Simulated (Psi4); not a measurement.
# WO3 (tungsten trioxide): CCSD/def2-SVPD (core potential)

What is the energy change on altering one bond length of WO3 (tungsten trioxide) at CCSD/def2-SVPD (core potential)? 

Program for the calculation: Psi4 1.11.

## 1. The system as given

WO3: 4 atoms, total charge 0, spin state singlet. SMILES: `[O]=[W](=[O])=[O]`. The coordinates come from a PBE0-D4/def2-TZVP relaxation.

Bond lengths: O1–W2 1.716 Å, W2–O3 1.716 Å, W2–O4 1.716 Å. Angles: O1–W2–O3 107.5°, O1–W2–O4 107.5°, O3–W2–O4 107.5°.

## 2. A single-point energy at CCSD/def2-SVPD (core potential)

Input file input.dat:

```
memory 1600 MB

molecule {
  O     -0.237500     0.265200     1.555000
  W     -0.366400    -0.283700    -0.065200
  O      1.071700    -1.143300    -0.433900
  O     -0.412200     1.101500    -1.076300
  units angstrom
  symmetry c1
  no_reorient
  no_com
}

set {
  basis           def2-SVPD
  puream          true
  e_convergence   1e-09
  d_convergence   1e-08
  scf_type        pk
  num_frozen_docc 3
}

energy("ccsd")
print_variables()
```

Run with:

```
$ psi4 input.dat output.dat -n 1
```

output.dat:

```text
[...]
    !!!  WARNING: ECP capability is in beta. Please check occupations closely.  !!!
[...]
  Running in c1 symmetry.
[...]
  Nuclear repulsion =  140.368928856597250
[...]
  Multiplicity = 1
[...]
  Nalpha       = 19
  Nbeta        = 19
[...]
    Number of basis functions: 104
[...]
   @RHF iter   1:  -290.03496539038190   -1.12469e+00   1.24421e-02 ADIIS/DIIS
[...]
   @RHF iter  17:  -290.78752648672014   -1.02318e-11   7.23914e-09 DIIS
[...]
    Orbital Energies [Eh]
    ---------------------
    Doubly Occupied:
       1A    -20.591888     2A    -20.591885     3A    -20.591872
       4A     -3.608284     5A     -2.105428     6A     -2.105415
       7A     -2.091248     8A     -1.255632     9A     -1.228645
      10A     -1.228633    11A     -0.625597    12A     -0.625594
      13A     -0.593009    14A     -0.578849    15A     -0.578833
      16A     -0.497273    17A     -0.484140    18A     -0.481533
      19A     -0.481523
[...]
  @RHF Final Energy:  -290.78752648672014
   => Energetics <=
    Nuclear Repulsion Energy =            140.3689288565972504
    One-Electron Energy =                -701.6223463930177786
    Two-Electron Energy =                 270.4658910497004172
    Total Energy =                       -290.7875264867201395
[...]
 Multipole Moments:
 ------------------------------------------------------------------------------------
     Multipole            Electronic (a.u.)      Nuclear  (a.u.)        Total (a.u.)
 ------------------------------------------------------------------------------------
 L = 1.  Multiply by 2.5417464519 to convert [e a0] to [Debye]
 Dipole X            :          1.1761620           -3.3138237           -2.1376617
 Dipole Y            :          2.6182851           -4.1282957           -1.5100106
 Dipole Z            :          0.7099232           -1.0476642           -0.3377409
 Magnitude           :                                                    2.6389010
[...]
      * MP2 total energy                      = -291.810140956927626
[...]
      * CCSD total energy                     = -291.722633013901486
[...]
```

It took 93 s on 1 thread of Intel Xeon 6975P-C (Granite Rapids), shared host; peak memory 0.99 GiB.

## 3. The distorted shape

Input file o3w.dat:

```
memory 1600 mb

molecule {
  0 1
  O     -0.668958     0.523097     1.665617
  W     -0.797858    -0.025803     0.045417
  O      1.071700    -1.143300    -0.433900
  O     -0.843658     1.359397    -0.965683
  units angstrom
  symmetry c1
}

set globals {
  puream true
  e_convergence 1e-09
  d_convergence 1e-08
  scf_type pk
  num_frozen_docc 3
}

E = energy("ccsd/def2-SVPD")
```

Run with:

```
$ psi4 -n 1 o3w.dat o3w.out
```

o3w.out:

```text
[...]
    !!!  WARNING: ECP capability is in beta. Please check occupations closely.  !!!
[...]
  Running in c1 symmetry.
[...]
  Nuclear repulsion =  129.105406971355535
[...]
  Multiplicity = 1
[...]
  Nalpha       = 19
  Nbeta        = 19
[...]
    Number of basis functions: 104
[...]
   @RHF iter   1:  -289.62930968409796   -9.65250e-01   1.34416e-02 DIIS/ADIIS
[...]
   @RHF iter  31:  -290.64906083119888   -8.52651e-12   5.93285e-09 DIIS
[...]
    Orbital Energies [Eh]
    ---------------------
    Doubly Occupied:
       1A    -20.632344     2A    -20.632327     3A    -20.601586
       4A     -3.630470     5A     -2.130961     6A     -2.119302
       7A     -2.087894     8A     -1.276407     9A     -1.258527
      10A     -1.170420    11A     -0.642919    12A     -0.629453
      13A     -0.579132    14A     -0.578761    15A     -0.554879
      16A     -0.516237    17A     -0.484286    18A     -0.474688
      19A     -0.394270
[...]
  @RHF Final Energy:  -290.64906083119888
   => Energetics <=
    Nuclear Repulsion Energy =            129.1054069713555350
    One-Electron Energy =                -678.7192089088175635
    Two-Electron Energy =                 258.9647411062632045
    Total Energy =                       -290.6490608311988808
[...]
 Multipole Moments:
 ------------------------------------------------------------------------------------
     Multipole            Electronic (a.u.)      Nuclear  (a.u.)        Total (a.u.)
 ------------------------------------------------------------------------------------
 L = 1.  Multiply by 2.5417464519 to convert [e a0] to [Debye]
 Dipole X            :        -22.3458877           19.8499876           -2.4959001
 Dipole Y            :         -9.4139242            8.3012793           -1.1126450
 Dipole Z            :         -1.5069894            1.3193252           -0.1876642
 Magnitude           :                                                    2.7391083
[...]
      * MP2 total energy                      = -291.715065177132772
[...]
      * CCSD total energy                     = -291.625670784676458
[...]
```

Run time: 2.3 min. Hardware: 1 thread of Intel Xeon 6975P-C (Granite Rapids), shared host; peak memory 0.99 GiB.

## 4. Summary of results

Level: CCSD/def2-SVPD (core potential), 3 core orbitals frozen.

| quantity | value |
| --- | --- |
| first shape: total energy | -291.72263 Eh |
| first shape: HOMO energy (Hartree–Fock orbitals) | -13.10 eV |
| first shape: LUMO energy (Hartree–Fock orbitals) | -2.40 eV |
| first shape: HOMO–LUMO gap (Hartree–Fock orbitals) | 10.71 eV |
| first shape: correlation energy (3 core orbitals frozen) | -935.1 mEh |
| first shape: T1 diagnostic | 0.030 |
| distorted shape: total energy | -291.62567 Eh |
| distorted shape: HOMO energy (Hartree–Fock orbitals) | -10.73 eV |
| distorted shape: LUMO energy (Hartree–Fock orbitals) | -2.64 eV |
| distorted shape: HOMO–LUMO gap (Hartree–Fock orbitals) | 8.08 eV |
| distorted shape: correlation energy (3 core orbitals frozen) | -976.6 mEh |
| distorted shape: T1 diagnostic | 0.056 |
| energy change with the W2–O3 bond stretched from 1.716 to 2.230 Å | 2.638 eV |

What this shows: With the W2–O3 bond stretched from 1.716 to 2.230 Å the energy rises by 2.64 eV (255 kJ/mol). The first shape isn't relaxed at this level, so the change isn't measured from a minimum. The T1 diagnostic (distorted shape) of 0.056 is above the customary mark for such species, so a single reference may not serve.
